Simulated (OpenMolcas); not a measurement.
**One shape, several levels: C2H3AlO (SMILES C#[C][AlH][OH])**

We compute a comparison of 4 runs (B3LYP/6-31G*, PBE0/def2-SVP, MP2/MINI, MP2/def2-SVP) of C2H3AlO. 

The results are computed with OpenMolcas 26.06.

4 further runs of the same task are left out: 1 that didn't finish, 3 set aside as unsound or not needed.

**1. The molecule**

C2H3AlO has 7 atoms, charge 0, and is taken as a singlet. SMILES: `C#[C][AlH][OH]`. The shape comes from GFN2-xTB, which is rough for such elements, and wasn't checked as a minimum. This is one conformer, not always the lowest.

Bond lengths: C1–C2 1.211 Å, C2–Al3 1.946 Å, Al3–O4 1.640 Å, C1–H5 1.055 Å, Al3–H6 1.522 Å, O4–H7 0.947 Å. Angles: C1–C2–Al3 177.5°, C2–Al3–O4 124.7°, C2–C1–H5 179.5°, C2–Al3–H6 120.3°, O4–Al3–H6 115.1°, Al3–O4–H7 179.4°.

**2. Energy and gradient at B3LYP/6-31G(d) (spherical functions) (run 1)**

The input, coord.xyz:

```xyz
7

C     -2.013920    -1.098860    -0.221440
C     -1.012030    -0.450570    -0.017470
Al     0.555700     0.635130     0.371510
O      2.012610     0.465680    -0.361140
H     -2.882260    -1.670310    -0.404150
H      0.482580     1.741930     1.413510
H      2.857310     0.376990    -0.780830
```

The input, test.input:

```
&GATEWAY
 BASLIB=$CurrDir
 COORD=coord.xyz
 BASIS=6-31Gs
 GROUP=NoSym

&SEWARD
 GRIDINPUT
 Grid=UltraFine
 End of Grid

&SCF
 KSDFT=B3LYP
 THRESHOLDS=1e-10 1e-07 1e-07 1e-05
 PRORBITALS=1 2

&ALASKA
```

The basis set 6-31G* is read from a file made from the Basis Set Exchange's data (not shown).

On the command line:

```sh
$ export MOLCAS_MEM=1860
$ pymolcas test.input > test.log
```

What it wrote:

```text
--- Start Module: gateway ---
[...]
--- Stop Module: gateway /rc=_RC_ALL_IS_WELL_ ---
[...]
      Basis functions           66
[...]
--- Start Module: scf ---
[...]
       Convergence after  14 Iterations
[...]
::    Total KS-DFT energy                            -395.6426482786
[...]
      Total spin, S                                     0.0000000000
[...]
      Total electronic charge=   36.000000
      Total            charge=   -0.000000
[...]
      Dipole Moment (debye):
      Origin of the operator (angstrom)=    0.1619    0.0921    0.0230
                   X=  8.1638E-01               Y= -5.5365E-01               Z= -8.1415E-01           Total=  1.2790E+00
      Quadrupole Moment (debye*angstrom):
[...]
--- Stop Module: scf /rc=_RC_ALL_IS_WELL_ ---
[...]
--- Start Module: alaska ---
[...]
 *              Molecular gradients               *
 **************************************************
  Irreducible representation: a
 ------------------------------------------------------------------------------------------
                              X                       Y                       Z
 ------------------------------------------------------------------------------------------
  C1                4.85441885671989E-03    3.43451956597818E-03    1.13950333083346E-03
  C2               -2.51893652561042E-02   -1.43543508560053E-02   -3.52672115759045E-03
  AL3               2.32301303275100E-02    1.13309271247033E-02    1.80514792665321E-03
  O4               -1.30816454558786E-02    4.19734300327113E-03    8.90752747032142E-03
  H5                8.61858808063865E-03    5.41522882222667E-03    1.69155515702468E-03
  H6                3.79255013412967E-03   -1.17671669487991E-02   -1.24758109185459E-02
  H7               -2.22467668700865E-03    1.74349928862855E-03    2.45879819133110E-03
 ------------------------------------------------------------------------------------------
--- Stop Module: alaska /rc=_RC_ALL_IS_WELL_ ---
[...]
```

Run time: 17 s. Hardware: 1 thread of Intel Xeon Platinum 8488C (Sapphire Rapids), shared host; peak memory 0.41 GiB.

**3. Energy and gradient at PBE0/def2-SVP (run 2)**

The input, input.xyz:

```xyz
7

C     -2.013920    -1.098860    -0.221440
C     -1.012030    -0.450570    -0.017470
Al     0.555700     0.635130     0.371510
O      2.012610     0.465680    -0.361140
H     -2.882260    -1.670310    -0.404150
H      0.482580     1.741930     1.413510
H      2.857310     0.376990    -0.780830
```

The input, calc.inp:

```
&GATEWAY
  BASLIB
  $CurrDir
  COORD
  input.xyz
  BASIS
  def2-SVP
  GROUP
  NoSym

&SEWARD
  GRIDINPUT
  Grid=UltraFine
  End of Grid

&SCF
  KSDFT
  PBE0
  THRESHOLDS
  1e-10 1e-07 1e-07 1e-05
  PRORBITALS
  1 1

&ALASKA
```

The basis set def2-SVP is read from a file made from the Basis Set Exchange's data (not shown).

On the command line:

```sh
$ export MOLCAS_MEM=1860
$ pymolcas calc.inp > calc.log
```

What it wrote:

```text
--- Start Module: gateway ---
[...]
--- Stop Module: gateway /rc=_RC_ALL_IS_WELL_ ---
[...]
      Basis functions           75
[...]
--- Start Module: scf ---
[...]
       Convergence after  14 Iterations
[...]
::    Total KS-DFT energy                            -395.1628638089
[...]
      Total spin, S                                     0.0000000000
[...]
      Total electronic charge=   36.000000
      Total            charge=   -0.000000
[...]
      Dipole Moment (debye):
      Origin of the operator (angstrom)=    0.1619    0.0921    0.0230
                   X=  8.8689E-01               Y= -5.1750E-01               Z= -8.0619E-01           Total=  1.3055E+00
      Quadrupole Moment (debye*angstrom):
[...]
--- Stop Module: scf /rc=_RC_ALL_IS_WELL_ ---
[...]
--- Start Module: alaska ---
[...]
 *              Molecular gradients               *
 **************************************************
  Irreducible representation: a
 ------------------------------------------------------------------------------------------
                              X                       Y                       Z
 ------------------------------------------------------------------------------------------
  C1                3.70362166731297E-03    2.71020020259982E-03    9.20975371221378E-04
  C2               -2.81542203884473E-02   -1.62791240954787E-02   -4.12388451271650E-03
  AL3               1.95077178329734E-02    1.06970084665896E-02    2.68765821473238E-03
  O4               -1.42119294764544E-02    4.23942149866588E-03    9.43383997616909E-03
  H5                1.41716929792404E-02    8.99090697033778E-03    2.79745422854327E-03
  H6                3.61011037619630E-03   -1.15972408020824E-02   -1.22520617890656E-02
  H7                1.37300700921728E-03    1.23882775934081E-03    5.36018511155145E-04
 ------------------------------------------------------------------------------------------
--- Stop Module: alaska /rc=_RC_ALL_IS_WELL_ ---
[...]
```

Run time: 19 s. Hardware: 1 thread of Intel Xeon Platinum 8488C (Sapphire Rapids), shared host; peak memory 0.43 GiB.

**4. Energy and forces at MP2/MINI (run 3)**

The input, run.input:

```
&gateway
baslib=$CurrDir
coord
7
angstrom
C       -2.013920      -1.098860      -0.221440
C       -1.012030      -0.450570      -0.017470
Al       0.555700       0.635130       0.371510
O        2.012610       0.465680      -0.361140
H       -2.882260      -1.670310      -0.404150
H        0.482580       1.741930       1.413510
H        2.857310       0.376990      -0.780830
basis=MINI
group=NoSym
&seward
&scf
prorbitals=1 2
&mbpt2
frozen=8
grdt
&alaska
```

The basis set MINI is read from a file made from the Basis Set Exchange's data (not shown).

On the command line:

```sh
$ export MOLCAS_MEM=1860
$ pymolcas run.input > run.log
```

What it wrote:

```text
--- Start Module: gateway ---
[...]
--- Stop Module: gateway /rc=_RC_ALL_IS_WELL_ ---
[...]
      Basis functions           27
[...]
       Convergence after  11 Iterations
[...]
::    Total SCF energy                               -391.7775090645
[...]
      Total spin, S                                     0.0000000000
[...]
      Total electronic charge=   36.000000
      Total            charge=   -0.000000
[...]
--- Start Module: mbpt2 ---
[...]
WARNING!
Default frozen orbitals as non valence orbitals is overwritten by user input.
Default values:   5
[...]
       Reference weight ( Cref**2 )         =        0.90820
::    Total MBPT2 energy                             -391.9569014797
[...]
      Dipole Moment (debye):
      Origin of the operator (angstrom)=    0.1619    0.0921    0.0230
                   X=  2.4196E+00               Y= -4.9381E-01               Z= -1.3830E+00           Total=  2.8304E+00
      Quadrupole Moment (debye*angstrom):
[...]
      Total MBPT2 calculations                           0.11      0.14
--- Stop Module: mbpt2 /rc=_RC_ALL_IS_WELL_ ---
--- Start Module: alaska ---
[...]
 *              Molecular gradients               *
 **************************************************
  Irreducible representation: a
 ------------------------------------------------------------------------------------------
                              X                       Y                       Z
 ------------------------------------------------------------------------------------------
  C1                6.00926614943678E-02    3.88513363319358E-02    1.23349406637547E-02
  C2               -1.51016477017399E-01   -9.58325535537676E-02   -2.91567670467061E-02
  AL3              -9.12384891997275E-03    2.18757938585519E-02    2.41015824591511E-02
  O4                9.43866532671311E-02   -6.41775312781173E-03   -4.36979949478449E-02
  H5                9.25129602395272E-02    6.04678607196594E-02    1.92185865451284E-02
  H6                6.95912858059373E-03   -3.06701615271499E-02   -3.10305268610758E-02
  H7               -9.38110776442045E-02    1.17254772985665E-02    4.82301791875752E-02
 ------------------------------------------------------------------------------------------
--- Stop Module: alaska /rc=_RC_ALL_IS_WELL_ ---
[...]
```

Run time: 2.3 s. Hardware: 1 thread of Intel Xeon Platinum 8488C (Sapphire Rapids), shared host; peak memory 0.37 GiB.

**5. The energy at MP2/def2-SVP (run 4)**

input.xyz is that of step 3.

The input, calc.input:

```
* C2H3AlO MP2
>>> EXPORT MOLCAS_PRINT=2
&GATEWAY
BasLib=$CurrDir
Coord=input.xyz
Basis=def2-SVP
Group=NoSym
&SEWARD
&SCF
Thresholds=1e-10 1e-07 1e-07 1e-05
PrOrbitals=1 1
&MBPT2
Frozen=8
```

The basis set def2-SVP is read from a file made from the Basis Set Exchange's data (not shown).

On the command line:

```sh
$ export MOLCAS_MEM=1860
$ pymolcas calc.input > calc.log
```

What it wrote:

```text
--- Start Module: gateway ---
[...]
--- Stop Module: gateway /rc=_RC_ALL_IS_WELL_ ---
[...]
      Basis functions           75
[...]
--- Start Module: scf ---
[...]
       Convergence after  14 Iterations
[...]
::    Total SCF energy                               -394.0678629734
[...]
      Total spin, S                                     0.0000000000
[...]
      Total electronic charge=   36.000000
      Total            charge=   -0.000000
[...]
      Dipole Moment (debye):
      Origin of the operator (angstrom)=    0.1619    0.0921    0.0230
                   X=  7.4746E-01               Y= -5.5319E-01               Z= -7.7925E-01           Total=  1.2132E+00
      Quadrupole Moment (debye*angstrom):
[...]
--- Stop Module: scf /rc=_RC_ALL_IS_WELL_ ---
[...]
--- Start Module: mbpt2 ---
[...]
WARNING!
Default frozen orbitals as non valence orbitals is overwritten by user input.
Default values:   5
[...]
       Reference weight ( Cref**2 )         =        0.85018
::    Total MBPT2 energy                             -394.5604204728
[...]
      Total MBPT2 calculations                           0.16      0.18
--- Stop Module: mbpt2 /rc=_RC_ALL_IS_WELL_ ---
[...]
```

Wall time 4.5 s (1 thread of Intel Xeon Platinum 8488C (Sapphire Rapids), shared host); peak memory 0.43 GiB.

**6. Overview of the runs**

| run | level | integration grid | SCF convergence threshold | energy (Eh) | dipole moment (D) of the reference | HOMO energy (eV) | LUMO energy (eV) | wall time |
| --- | --- | --- | --- | --- | --- | --- | --- | --- |
| 1 | B3LYP/6-31G* (spherical functions) | UltraFine | 1e-10 | -395.642648 | 1.28 | -7.44 | -0.98 | 17 s |
| 2 | PBE0/def2-SVP | UltraFine | 1e-10 | -395.162864 | 1.31 | -7.99 | -0.89 | 19 s |
| 3 | MP2/MINI | – | – | -391.956901 | 2.28 | -12.05 | 1.36 | 2.3 s |
| 4 | MP2/def2-SVP | – | 1e-10 | -394.560420 | 1.21 | -10.73 | 2.08 | 4.5 s |

**7. Summary of results**

| quantity | value |
| --- | --- |
| run 4: total energy | -394.56042 Eh |
| run 4: dipole moment (mean-field density) | 1.21 D |
| run 4: HOMO energy (Hartree–Fock orbitals) | -10.73 eV |
| run 4: LUMO energy (Hartree–Fock orbitals) | 2.08 eV |
| run 4: HOMO–LUMO gap (Hartree–Fock orbitals) | 12.81 eV |
| run 4: correlation energy (8 core orbitals frozen) | -492.6 mEh |

What this shows: Totals of different functionals can't be ranked against each other. In run 3 the basis is minimal, so the values are rough. All runs together took 43 s, the longest 19 s.
